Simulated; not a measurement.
# SrTlF3: the cost of one run

Computed with an electronic-structure code (DFT PBE, scalar-relativistic, plane waves, PAW, unless a step's input says otherwise).

1 further run of the same task is left out (set aside as unsound or not needed).

### Step 1. Starting point

The structure is monoclinic, space group Pc (No. 7). The conventional cell has a = 4.819 Å, b = 4.805 Å, c = 9.661 Å, α = 90.00°, β = 91.04°, γ = 90.00°. Sr (site symmetry 1) has 6 F at 2.40 to 2.47 Å as nearest neighbours. Tl (site symmetry 1) is surrounded by 3 F at 2.60 to 2.64 Å. Around F (site symmetry 1) lie 2 Sr at 2.41 to 2.47 Å and 1 Tl at 2.64 Å. F (site symmetry 1) is surrounded by 2 Sr at 2.41 to 2.44 Å and 1 Tl at 2.60 Å. F (site symmetry 1) is surrounded by 2 Sr at 2.40 to 2.46 Å and 1 Tl at 2.64 Å.

Coordinates:

```
Sr Tl F
1.0
     4.81852    0.00000   -0.00148
     0.00000    4.80452    0.00000
    -0.17251    0.00000    9.65931
Sr Tl F
2 2 6
Cartesian
  2.3131 4.8068 7.2063
  2.3994 -0.0023 2.3767
  0.2054 2.7020 9.2579
  0.2916 2.1025 4.4283
  2.0382 4.5585 9.6493
  2.1244 0.2460 4.8196
  2.0528 2.3890 7.4489
  2.1391 2.4156 2.6192
  -0.1245 4.6295 7.4849
  -0.0383 0.1750 2.6552
```

It is the end of an earlier relaxation with the same method, from a database cell with other species swapped in; it needn't be the stable form of this composition. At a tolerance of 0.02 Å it has space group Pc (No. 7); it has 22.36 Å³/atom, an uncorrected energy of -2.99 eV/atom over the elements.

### Step 2. Static run: bands, density of states and charges

input.yaml reads:

```yaml
crystal:
  lattice:
    - [4.8185205705, 0.0, -0.0014797074]
    - [0.0, 4.8045216547, 0.0]
    - [-0.172510997, 0.0, 9.6593116071]
  atoms:
    - { symbol: Sr, position: [0.5067637168, 1.0004713634, 0.7461253577] }
    - { symbol: Sr, position: [0.5067637168, -0.0004713634, 0.2461253577] }
    - { symbol: Tl, position: [0.0769374208, 0.5623948852, 0.9584556931] }
    - { symbol: Tl, position: [0.0769374208, 0.4376051148, 0.4584556931] }
    - { symbol: F, position: [0.4587535665, 0.9487938848, 0.9990289079] }
    - { symbol: F, position: [0.4587535665, 0.0512061152, 0.4990289079] }
    - { symbol: F, position: [0.4536358057, 0.4972331876, 0.771230128] }
    - { symbol: F, position: [0.4536358057, 0.5027668124, 0.271230128] }
    - { symbol: F, position: [0.001895672, 0.9635696328, 0.7748862359] }
    - { symbol: F, position: [0.001895672, 0.0364303672, 0.2748862359] }
basis:
  ecutwfc: 420
kpoints:
  mp_grid: { grid: [6, 6, 4] }
  band_path:
    path:
      - [0.0, 0.0, 0.0]
      - [0.0, 0.5, 0.0]
      - [0.0, 0.5, 0.5]
      - [0.0, 0.0, 0.5]
      - [0.0, 0.0, 0.0]
      - [-0.5, 0.0, 0.5]
      - [-0.5, 0.5, 0.5]
      - [0.0, 0.5, 0.0]
      - [-0.5, 0.5, 0.0]
      - [-0.5, 0.0, 0.0]
      - [0.0, 0.0, 0.0]
    npoints: 14
hamiltonian:
  xc: pbe
scf:
  occupations: { method: gaussian, width: 0.02 }
  n_extra_bands: 25
output:
  forces: true
  stress: true
  eigenvalues: true
  populations: true
  dos: { projected: true, de: 0.02, nscf_kmesh: { grid: [9, 9, 6] } }
  bader: true
```

Launch:

```console
> dft run input.yaml --threads 1 --pin off --max-ram 2560MiB --backend cpu --events-out ev --progress --plain --runs-dir out
```

Q: Estimate wall time and peak memory on 1 thread of Intel Xeon 6975P-C (Granite Rapids), shared host.

About 4.7 min, with a peak of 1.5 GiB.
